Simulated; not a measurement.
Debugging an atomisation energy of CH3BZn, SMILES [BH]1[CH2][Zn]1 (Python API).

The script, `ch3bzn.py`:
```python
# -*- coding: utf-8 -*-
"""Energy to split CH3BZn into its atoms."""

from collections import Counter

import dft as az

BASIS = "6-31G*"
XC = "pbe"
VDW = "d3bj"
ECUT = 500


def energy(molecule, charge=0, unpaired=0):
    calc = (
        molecule.calculation()
        .basis(gaussian=BASIS)
        .functional(XC, dispersion=VDW)
        .basis(ECUT)
    )
    if charge:
        calc = calc.charge(charge)
    if unpaired:
        calc = calc.spin("collinear", total=unpaired)
    report = calc.run(threads=1, pin="off").report
    if report["published_state_doubts"]:
        print("  doubts:", report["published_state_doubts"])
    return report["free_energy_ev"]

GEOMETRY = """
B    -0.47890   -0.41470   -0.68970
C     0.35730    0.39850    0.35940
Zn    1.13150   -1.28000    0.24120
H    -1.50090   -0.78550   -1.04490
H     0.80460    1.29550   -0.13000
H    -0.27150    0.72230    1.21780
"""


def main():
    molecule = az.Crystal.molecule()
    for line in GEOMETRY.strip().splitlines():
        symbol, *xyz = line.split()
        molecule = molecule.atom(symbol, [float(v) for v in xyz])

    # Hund ground states
    unpaired = {"B": 1, "C": 2, "Zn": 0, "H": 1}
    counts = Counter(site.symbol for site in molecule.cartesian_sites)
    atom_energy = {s: energy(az.Crystal.molecule().atom(s, (0, 0, 0)), 0, unpaired[s]) for s in counts}
    whole = energy(molecule, 0, 0)
    for s, e in atom_energy.items():
        print(f"{s:2s} x{counts[s]}  {e:14.5f} eV")
    print(f"CH3BZn: {whole:.5f} eV")
    split = sum(counts[s] * e for s, e in atom_energy.items()) - whole
    print(f"atomisation energy (no zero-point term): {split:.3f} eV, {split / sum(counts.values()):.3f} eV an atom")


if __name__ == "__main__":
    main()
```

```console
$ python ch3bzn.py
Traceback (most recent call last):
  File "ch3bzn.py", line 59, in <module>
    main()
    ~~~~^^
  File "ch3bzn.py", line 49, in main
    atom_energy = {s: energy(az.Crystal.molecule().atom(s, (0, 0, 0)), 0, unpaired[s]) for s in counts}
                      ~~~~~~^^^^^^^^^^^^^^^^^^^^^^^^^^^^^^^^^^^^^^^^^^^^^^^^^^^^^^^^^^
  File "ch3bzn.py", line 25, in energy
    report = calc.run(threads=1, pin="off").report
             ~~~~~~~~^^^^^^^^^^^^^^^^^^^^^^
  ...
dft.RefusalError: invalid value for `basis.gaussian`: such a run doesn't read basis.ecutwfc; remove what it names
$ echo $?
1
```
(Library frames cut from the traceback.)

Why does it end like this?

The fault: a plane-wave cutoff beside a Gaussian basis. Mended:

```diff
--- before
+++ after
@@ -10,3 +10,2 @@
 VDW = "d3bj"
-ECUT = 500
 
@@ -18,3 +17,2 @@
         .functional(XC, dispersion=VDW)
-        .basis(ECUT)
     )
```

With that change:

Running `python ch3bzn.py` prints:
```text
B  x1      -669.42572 eV
C  x1     -1028.12444 eV
Zn x1    -48402.42100 eV
H  x3       -13.53580 eV
CH3BZn: -50158.69376 eV
atomisation energy (no zero-point term): 18.115 eV, 3.019 eV an atom
```

Caveats:
- Total energies depend on the basis set; only differences at equal settings carry meaning.
- The geometry is a force-field or estimated start, not a minimum of this method, and the basis set is short of its limit. All parts are taken at fixed geometry, without zero-point energy.
- This functional overbinds, so such energies come out a few per cent too high (LDA far more).
- It ran for 3.5 s on 1 thread of Arm Neoverse V2 (shared host), peak memory 0.17 GiB.
